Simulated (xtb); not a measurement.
**Si2NH5F2 (SMILES F[SiH](F)N[SiH3]) at GFN2-xTB**

We compute a structure relaxation of Si2NH5F2. 

Program for the calculation: xtb 6.7.1.

4 further runs of the same task are left out: 4 set aside as unsound or not needed.

**1. The system as given**

The species is Si2NH5F2 (10 atoms), meant as a singlet with charge 0. As SMILES, `F[SiH](F)N[SiH3]`. Geometry: relaxed at GFN2-xTB. This is one conformer, not always the lowest. The run starts from this shape.

Bond lengths: F1–Si2 1.596 Å, Si2–F3 1.597 Å, Si2–N4 1.706 Å, N4–Si5 1.742 Å, Si2–H6 1.440 Å, N4–H7 1.006 Å, Si5–H8 1.463 Å, Si5–H9 1.463 Å, Si5–H10 1.463 Å. Some angles: F1–Si2–F3 104.0°, F1–Si2–N4 109.9°, F3–Si2–N4 107.5°, Si2–N4–Si5 128.6°, F1–Si2–H6 107.8°, F3–Si2–H6 109.2°, N4–Si2–H6 117.6°, Si2–N4–H7 115.3°, Si5–N4–H7 116.1°, N4–Si5–H8 110.4°.

**2. A structure relaxation at GFN2-xTB**

Contents of coord:

```
$coord
      0.965461077071     -2.615399853743     -3.271323791601  f
     -1.487989247792     -1.385698372666     -2.022403795836  si
     -2.938165075829     -0.122699917272     -4.347201566134  f
     -0.625272580116      0.984622899975     -0.014418610331  n
      1.736601616747      0.972717625390      2.279444343307  si
     -3.007158976639     -3.404625072432     -1.013271148024  h
     -1.566998697062      2.620237552622     -0.237765341000  h
      4.232268423234      0.946355945951      1.091505809584  h
      1.315532841658      3.297931135436      3.713406321196  h
      1.375720618728     -1.293441943261      3.822027778839  h
$end
```

Launch:

```sh
xtb coord --opt vtight --gfn2 -P 1 | tee coord.out
```

Output:

```text
* xtb version 6.7.1
   ID    Z sym.   atoms
    1    9 f      1, 3
    2   14 si     2, 5
    3    7 n      4
    4    1 h      6-10

           -------------------------------------------------
          |                Calculation Setup                |
           -------------------------------------------------

          program call               : xtb coord --opt vtight --gfn2 -P 1
          coordinate file            : coord
          omp threads                :                     1

           -------------------------------------------------
          |                 G F N 2 - x T B                 |
           -------------------------------------------------

      * Hamiltonian:
        H0-scaling (s, p, d)           1.850000    2.230000    2.230000
        zeta-weighting                 0.500000
      * Dispersion:
        s8                             2.700000
        a1                             0.520000
        a2                             5.000000
        s9                             5.000000
      * Repulsion:
        kExp                           1.500000    1.000000
        rExp                           1.000000
      * Coulomb:
        alpha                          2.000000
        third order                    shell-resolved
        anisotropic                    true
        a3                             3.000000
        a5                             4.000000
        cn-shift                       1.200000
        cn-exp                         4.000000
        max-rad                        5.000000

          ...................................................
          :                      SETUP                      :
          :.................................................:
          :  # basis functions                  37          :
          :  # atomic orbitals                  35          :
          :  # shells                           17          :
          :  # electrons                        32          :
          :  max. iterations                   250          :
          :  Hamiltonian                  GFN2-xTB          :
          :  restarted?                      false          :
          :  GBSA solvation                  false          :
          :  PC potential                    false          :
          :  electronic temp.          300.0000000     K    :
          :  accuracy                    1.0000000          :
          :  -> integral cutoff          0.2500000E+02      :
          :  -> integral neglect         0.1000000E-07      :
          :  -> SCF convergence          0.1000000E-05 Eh   :
          :  -> wf. convergence          0.1000000E-03 e    :
          :  Broyden damping             0.4000000          :
          :  net charge                          0          :
          :  unpaired electrons                  0          :
          ...................................................

 iter      E             dE          RMSdq      gap      omega  full diag
   1    -18.6134062 -0.186134E+02  0.689E+00    5.54       0.0  T
   2    -18.6872515 -0.738452E-01  0.386E+00    5.25       1.0  T
   3    -18.6923994 -0.514798E-02  0.216E+00    5.57       1.0  T
[... 8 lines of this table left out ...]
  12    -18.6943697 -0.214196E-08  0.348E-04    5.50      90.8  T

   *** convergence criteria satisfied after 12 iterations ***

         #    Occupation            Energy/Eh            Energy/eV
      -------------------------------------------------------------
         1        2.0000           -0.8835635             -24.0430
       ...           ...                  ...                  ...
        10        2.0000           -0.5025928             -13.6762
        11        2.0000           -0.5004089             -13.6168
        12        2.0000           -0.4734838             -12.8842
[... 8 lines of this table left out ...]
        21                         -0.1440618              -3.9201
       ...                                ...                  ...
        35                          0.9860201              26.8310
      -------------------------------------------------------------
                  HL-Gap            0.2021781 Eh            5.5015 eV
             Fermi-level           -0.2996001 Eh           -8.1525 eV

 SCC (total)                   0 d,  0 h,  0 min,  0.018 sec
 SCC setup                      ...        0 min,  0.000 sec (  0.928%)
 Dispersion                     ...        0 min,  0.000 sec (  0.449%)
 classical contributions        ...        0 min,  0.000 sec (  0.172%)
 integral evaluation            ...        0 min,  0.002 sec ( 13.631%)
 iterations                     ...        0 min,  0.010 sec ( 55.236%)
 molecular gradient             ...        0 min,  0.005 sec ( 28.058%)
 printout                       ...        0 min,  0.000 sec (  1.350%)

[... 3 lines left out ...]
         :: total energy             -18.578041121149 Eh    ::
[... 39 lines left out ...]
          :   energy convergence         0.1000000E-06 Eh   :
          :   grad. convergence          0.2000000E-03 Eh/α :
[... 26 lines left out ...]
 * total energy  :   -18.5780411 Eh     change       -0.2529568E-09 Eh
[... 17 lines left out ...]
 * total energy  :   -18.5780432 Eh     change       -0.2062532E-05 Eh
[... 16 lines left out ...]
 * total energy  :   -18.5780439 Eh     change       -0.6924206E-06 Eh
[... 16 lines left out ...]
 * total energy  :   -18.5780442 Eh     change       -0.3708143E-06 Eh
[... 15 lines left out ...]
 * total energy  :   -18.5780444 Eh     change       -0.1741418E-06 Eh
[... 15 lines left out ...]
 * total energy  :   -18.5780445 Eh     change       -0.1179086E-06 Eh
[... 15 lines left out ...]
 * total energy  :   -18.5780446 Eh     change       -0.9150227E-07 Eh
[... 4 lines left out ...]
   *** GEOMETRY OPTIMIZATION CONVERGED AFTER 7 ITERATIONS ***
[... 2 lines left out ...]
 total energy gain   :        -0.0000035 Eh       -0.0022 kcal/mol
[... 15 lines left out ...]
 final structure:
[... 32 lines left out ...]
          |                Final Singlepoint                |
[... 18 lines left out ...]
          :  -> SCF convergence          0.1000000E-05 Eh   :
          :  -> wf. convergence          0.1000000E-03 e    :
[... 10 lines left out ...]
   *** convergence criteria satisfied after 3 iterations ***
[... 16 lines left out ...]
 SCC (total)                   0 d,  0 h,  0 min,  0.011 sec
 SCC setup                      ...        0 min,  0.000 sec (  1.026%)
 Dispersion                     ...        0 min,  0.000 sec (  0.427%)
 classical contributions        ...        0 min,  0.000 sec (  0.149%)
 integral evaluation            ...        0 min,  0.003 sec ( 26.962%)
 iterations                     ...        0 min,  0.003 sec ( 25.121%)
 molecular gradient             ...        0 min,  0.005 sec ( 44.275%)
 printout                       ...        0 min,  0.000 sec (  1.777%)

         :::::::::::::::::::::::::::::::::::::::::::::::::::::
         ::                     SUMMARY                     ::
         :::::::::::::::::::::::::::::::::::::::::::::::::::::
         :: total energy             -18.578044630905 Eh    ::
         :: gradient norm              0.000062545743 Eh/a0 ::
         :: HOMO-LUMO gap              5.502277242232 eV    ::
         ::.................................................::
         :: SCC energy               -18.694028934573 Eh    ::
         :: -> isotropic ES            0.063092531638 Eh    ::
         :: -> anisotropic ES          0.001264539199 Eh    ::
         :: -> anisotropic XC         -0.001341146975 Eh    ::
         :: -> dispersion             -0.006336224929 Eh    ::
         :: repulsion energy           0.115984303668 Eh    ::
         :: add. restraining           0.000000000000 Eh    ::
         :: total charge               0.000000000000 e     ::
         :::::::::::::::::::::::::::::::::::::::::::::::::::::

           -------------------------------------------------
          |                Property Printout                |
           -------------------------------------------------

    * Orbital Energies and Occupations

         #    Occupation            Energy/Eh            Energy/eV
      -------------------------------------------------------------
         1        2.0000           -0.8834423             -24.0397
       ...           ...                  ...                  ...
         4        2.0000           -0.6603839             -17.9700
         5        2.0000           -0.5704238             -15.5220
         6        2.0000           -0.5290627             -14.3965
[... 20 lines of this table left out ...]
        27                          0.1304937               3.5509
       ...                                ...                  ...
        35                          0.9853070              26.8116
      -------------------------------------------------------------
                  HL-Gap            0.2022050 Eh            5.5023 eV
             Fermi-level           -0.2996213 Eh           -8.1531 eV

     #   Z          covCN         q      C6AA      α(0)
     1   9 f        0.705    -0.265    11.942     4.080
     2  14 si       3.254     0.638   124.191    22.996
     3   9 f        0.705    -0.271    12.008     4.092
[... 6 lines of this table left out ...]
    10   1 h        0.918    -0.097     5.449     3.651

 Mol. C6AA /au·bohr⁶  :       1835.441588
 Mol. C8AA /au·bohr⁸  :      69508.062516
 Mol. α(0) /au        :         74.152968

Wiberg/Mayer (AO) data.
largest (>0.10) Wiberg bond orders for each atom

 ---------------------------------------------------------------------------
     #   Z sym  total        # sym  WBO       # sym  WBO       # sym  WBO
 ---------------------------------------------------------------------------
     1   9 f    1.193 --     2 si   1.083
     2  14 si   4.182 --     4 n    1.138     1 f    1.083     3 f    1.070
                             6 h    0.876
     3   9 f    1.183 --     2 si   1.070
     4   7 n    3.301 --     2 si   1.138     5 si   1.001     7 h    0.959
     5  14 si   3.697 --     4 n    1.001    10 h    0.896     8 h    0.894
                             9 h    0.893
     6   1 h    0.998 --     2 si   0.876
     7   1 h    0.972 --     4 n    0.959
     8   1 h    0.993 --     5 si   0.894
     9   1 h    0.991 --     5 si   0.893
    10   1 h    0.991 --     5 si   0.896
 ---------------------------------------------------------------------------

Topologies differ in total number of bonds
Writing topology from bond orders to xtbtopo.mol

molecular dipole:
                 x           y           z       tot (Debye)
 q only:       -0.008       0.222       1.077
   full:       -0.154       0.233       0.969       2.562
molecular quadrupole (traceless):
                xx          xy          yy          xz          yz          zz
 q only:        1.762       1.819       2.429      -0.338      -0.903      -4.191
  q+dip:        1.543       2.035       4.619      -2.180      -1.811      -6.162
   full:        1.529       1.488       3.769      -0.523      -1.171      -5.298

           -------------------------------------------------
          |                Geometry Summary                 |
           -------------------------------------------------

      molecular mass/u    :      113.2142107
   center of mass at/Å    :       -0.1718678      -0.2228231      -0.6105041
  moments of inertia/u·Å² :        0.7980621E+02   0.2973481E+03   0.3496629E+03
rotational constants/cm⁻¹ :        0.2112321E+00   0.5669326E-01   0.4821109E-01

 * 9 selected distances

     #   Z          #   Z                                           value/Å
     1   9 f        2  14 si                                      1.5954863
     2  14 si       3   9 f                                       1.5972293
     2  14 si       4   7 n                                       1.7063293
     4   7 n        5  14 si                                      1.7425648 (max)
     2  14 si       6   1 h                                       1.4402375
     4   7 n        7   1 h                                       1.0063949 (min)
     5  14 si       8   1 h                                       1.4629574
     5  14 si       9   1 h                                       1.4628948
     5  14 si      10   1 h                                       1.4634399

 * 4 distinct bonds (by element types)

   Z      Z             #   av. dist./Å        max./Å        min./Å
   1 H    7 N           1     1.0063949     1.0063949     1.0063949
   1 H   14 Si          4     1.4573824     1.4634399     1.4402375
   7 N   14 Si          2     1.7244470     1.7425648     1.7063293
   9 F   14 Si          2     1.5963578     1.5972293     1.5954863

optimized geometry written to: xtbopt.coord

           -------------------------------------------------
          | TOTAL ENERGY              -18.578044630905 Eh   |
          | GRADIENT NORM               0.000062545743 Eh/α |
          | HOMO-LUMO GAP               5.502277242232 eV   |
           -------------------------------------------------

------------------------------------------------------------------------
------------------------------------------------------------------------
 total:
 * wall-time:     0 d,  0 h,  0 min,  0.141 sec
 *  cpu-time:     0 d,  0 h,  0 min,  0.140 sec
 * ratio c/w:     0.996 speedup
 SCF:
 * wall-time:     0 d,  0 h,  0 min,  0.018 sec
 *  cpu-time:     0 d,  0 h,  0 min,  0.018 sec
 * ratio c/w:     0.996 speedup
 ANC optimizer:
 * wall-time:     0 d,  0 h,  0 min,  0.098 sec
 *  cpu-time:     0 d,  0 h,  0 min,  0.098 sec
 * ratio c/w:     0.997 speedup
```

Standard error:

```text
normal termination of xtb
```

Run time: 0.19 s. Hardware: 1 thread of Intel Xeon at 2.50GHz (Skylake/Cascade Lake), shared host.

Steps, from the record of the run:

```tsv
step	energy from the first frame kept (eV)
0	0.0000
1	-0.0001
2	-0.0001
3	-0.0001
4	-0.0001
5	-0.0001
6	-0.0001
```

After the run. Bond lengths: F1–Si2 1.595 Å, Si2–F3 1.597 Å, Si2–N4 1.706 Å, N4–Si5 1.743 Å, Si2–H6 1.440 Å, N4–H7 1.006 Å, Si5–H8 1.463 Å, Si5–H9 1.463 Å, Si5–H10 1.463 Å. Some angles: F1–Si2–F3 104.1°, F1–Si2–N4 110.0°, F3–Si2–N4 107.4°, Si2–N4–Si5 128.6°, F1–Si2–H6 107.7°, F3–Si2–H6 109.1°, N4–Si2–H6 117.7°, Si2–N4–H7 115.2°, Si5–N4–H7 116.2°, N4–Si5–H8 110.3°.

**3. What came out**

At GFN2-xTB:

| quantity | value |
| --- | --- |
| total energy at the end | -18.57804 Eh |
| dipole moment | 2.56 D |
| HOMO energy | -10.90 eV |
| LUMO energy | -5.40 eV |
| HOMO–LUMO gap | 5.50 eV |
| dispersion energy | -16.64 kJ/mol |
| mean polarisability (D4 model) | 74.2 bohr³ |

**Reading.** At the final geometry: Bond lengths: F1–Si2 1.595 Å, Si2–F3 1.597 Å, Si2–N4 1.706 Å, N4–Si5 1.743 Å, Si2–H6 1.440 Å, N4–H7 1.006 Å, Si5–H8 1.463 Å, Si5–H9 1.463 Å, Si5–H10 1.463 Å. Some angles: F1–Si2–F3 104.1°, F1–Si2–N4 110.0°, F3–Si2–N4 107.4°, Si2–N4–Si5 128.6°, F1–Si2–H6 107.7°, F3–Si2–H6 109.1°, N4–Si2–H6 117.7°, Si2–N4–H7 115.2°, Si5–N4–H7 116.2°, N4–Si5–H8 110.3°. The optimisation took 7 steps and changed the energy by -0.000 eV. Mulliken charges run from -0.43 on N4 to +0.64 on Si2.
